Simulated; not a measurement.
# ZrCo2P17: melt and quench

Method: DFT PBE, scalar-relativistic, plane waves, PAW.

### Step 1. The starting structure

The cell holds 20 atoms (Co2P17Zr): a = 6.232 Å, b = 6.585 Å, c = 6.512 Å, α = 91.32°, β = 92.46°, γ = 90.74°.

It is the last frame of an earlier stage of the same melt, run at 1470 K.

The coordinates stand in the first input below.

### Step 2. A single point on the frame at 1470 K

The electrons keep the Fermi-Dirac width of that temperature.

Input file input.yaml:

```yaml
crystal:
  lattice:
    - [6.23029, -0.042062, -0.137218]
    - [-0.042062, 6.584558, -0.075819]
    - [-0.137218, -0.075819, 6.509923]
  atoms:
    - { symbol: P, position: [0.1076231544, 0.8813277277, 0.1110441995] }
    - { symbol: P, position: [0.4074512505, 0.0693281848, 0.1089642517] }
    - { symbol: P, position: [0.5392392329, 0.6102311037, 0.7229436576] }
    - { symbol: P, position: [0.1667638932, 0.9274888021, 0.6485961098] }
    - { symbol: P, position: [0.6866541894, 0.887209289, 0.5079810937] }
    - { symbol: P, position: [0.8778402915, 0.1266724067, 0.2292041434] }
    - { symbol: P, position: [0.7041909394, 0.3632677695, 0.4505424253] }
    - { symbol: P, position: [0.3294563369, 0.8252508853, 0.3846288211] }
    - { symbol: P, position: [0.6541938746, 0.8610375267, 0.0135204843] }
    - { symbol: P, position: [0.5042443933, 0.2455224916, 0.8425220932] }
    - { symbol: P, position: [0.1547499287, 0.3507068673, 0.2203223487] }
    - { symbol: P, position: [0.4371271314, 0.5766630006, 0.2051964562] }
    - { symbol: P, position: [0.3819556904, 0.2133793579, 0.526672832] }
    - { symbol: P, position: [0.8483884033, 0.0731327796, 0.8228960946] }
    - { symbol: P, position: [0.8865385499, 0.54818484, 0.7112160277] }
    - { symbol: P, position: [0.9548403497, 0.7155676016, 0.4209641519] }
    - { symbol: P, position: [0.1441946749, 0.3382759176, 0.8748373604] }
    - { symbol: Co, position: [0.1411190059, 0.6851487931, 0.8661613574] }
    - { symbol: Co, position: [0.9600405983, 0.2135093609, 0.5713166527] }
    - { symbol: Zr, position: [0.7813350954, 0.4900210591, 0.0773681446] }
basis:
  ecutwfc: 420
kpoints:
  mp_grid: { grid: [4, 4, 4] }
hamiltonian:
  xc: pbe
scf:
  occupations: { method: fermi_dirac, width: 0.1267 }
output:
  forces: true
  stress: true
  eigenvalues: true
  populations: true
  write_density: true
  write_potential: true
  elf: true
  volumetric_format: npy
```

The run is started by

```bash
> dft run input.yaml --threads 2 --pin off --max-ram 5120MiB --backend cpu --events-out ev --progress --plain --runs-dir out
```

**Question.** How long does this run take on 2 threads of Intel Xeon Platinum 8259CL at 2.50GHz (Skylake/Cascade Lake), shared host, and how much memory does it need?

About 53 s, with a peak of 1 GiB.
